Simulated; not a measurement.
**SnHCl₃ (built from SMILES Cl.[Cl][Sn][Cl]): search for a transition state**

Aim: find the saddle point of a insertion of a carbenoid that is to form Sn1–H4, Sn1–Cl5 and break H4–Cl5, prove it by its vibrations, and relax downhill on both sides to see what it joins.

The runs use an electronic-structure code, Gaussian basis; PBE0-D4, def2-SVP first, then def2-TZVP.

31 further runs of the same task are left out: 31 set aside as unsound or not needed.

**1. Starting geometry**

The guess: 5 atoms, charge 0, spin multiplicity 1.

Atoms are counted from 1 here; the program's logs count them from 0.

Bond lengths: Sn1–Cl2 2.366 Å, Sn1–Cl3 2.512 Å, Sn1–H4 1.882 Å. Angles: Cl2–Sn1–Cl3 97.8°, Cl2–Sn1–H4 100.7°, Cl3–Sn1–H4 42.9°.

Coordinates:

```
Sn    1.04890    0.21150   -0.64050
Cl    1.28050   -2.09810   -0.18470
Cl   -1.38780    0.19550   -1.25060
H    -0.58850    0.57350    0.21370
Cl   -0.35300    1.11760    1.86210
```

Distances that are to change: Sn1–H4 1.88 Å, Sn1–Cl5 3.01 Å, H4–Cl5 1.75 Å.

**2. Constrained relaxation of the guess**

hold/in.yaml reads:

```yaml
crystal:
  periodic: [false, false, false]
  atoms:
    - {symbol: Sn, position_ang: [1.048900, 0.211500, -0.640500]}
    - {symbol: Cl, position_ang: [1.280500, -2.098100, -0.184700]}
    - {symbol: Cl, position_ang: [-1.387800, 0.195500, -1.250600]}
    - {symbol: H, position_ang: [-0.588500, 0.573500, 0.213700]}
    - {symbol: Cl, position_ang: [-0.353000, 1.117600, 1.862100]}
basis:
  gaussian: {orbitals: def2-SVP}
hamiltonian: {xc: pbe0, dispersion: d4}
relax: {f_tol: 0.08, max_steps: 120, escape_saddle: false, constraints: [{distance: [0, 3]}, {distance: [0, 4]}, {distance: [3, 4]}]}
```

The command line of these runs was not kept.

After this run come: A starting Hessian; Saddle search in the small basis; Saddle search in triple zeta; Vibrations at the point found; Relaxing after a step of 0.30 Å one way along the mode; Relaxing after a step of 0.30 Å the other way along the mode.

Before running it: what results should come out? Wanted: imaginary mode; barrier from the start side; barrier from the end side; energy of the step; pairs that change; zero-point energy at the saddle.

The runs gave:

```
                       quantity                                                         value
                 imaginary mode                                                     306i cm⁻¹
    barrier from the start side                                                      0.126 eV
      barrier from the end side                                                      0.126 eV
             energy of the step                                                      0.000 eV
              pairs that change  Sn1–Cl5 formed, Cl3–H4 formed, Sn1–Cl3 broken, H4–Cl5 broken
zero-point energy at the saddle                                                      0.216 eV
```

What this shows: The point has a single imaginary mode (306i cm⁻¹), as a transition state must. The two relaxations don't end on the planned structures: the search found another step. At PBE0-D4/def2-TZVP the electronic barrier is 0.126 eV, about 5 kT at 298 K, and the step runs 0.000 eV uphill. A step off the saddle overshot and began above it in energy, so the link to its end is likely but not proven. Lower complexes than these ends may exist.

Run times: 136 of the runs behind this (inputs of 2 to 5 atoms) took 0.15 to 61 s of wall time each (median 1.8 s), on 4 threads (processor not recorded). Of these: PBE0-D4/def2-TZVP relaxation (4 runs, 2 to 3 atoms), 0.65 to 4.7 s each; PBE0-D4/def2-TZVP vibrational analysis (7 runs, 2 to 5 atoms), 1.1 to 61 s each; PBE0-D4/def2-SVP (2 runs, 5 atoms), 6 to 25 s each; PBE0-D4/def2-TZVP (2 runs, 5 atoms), 25 to 28 s each. The times give a sense of scale, and aren't a controlled comparison. The program was a development build.
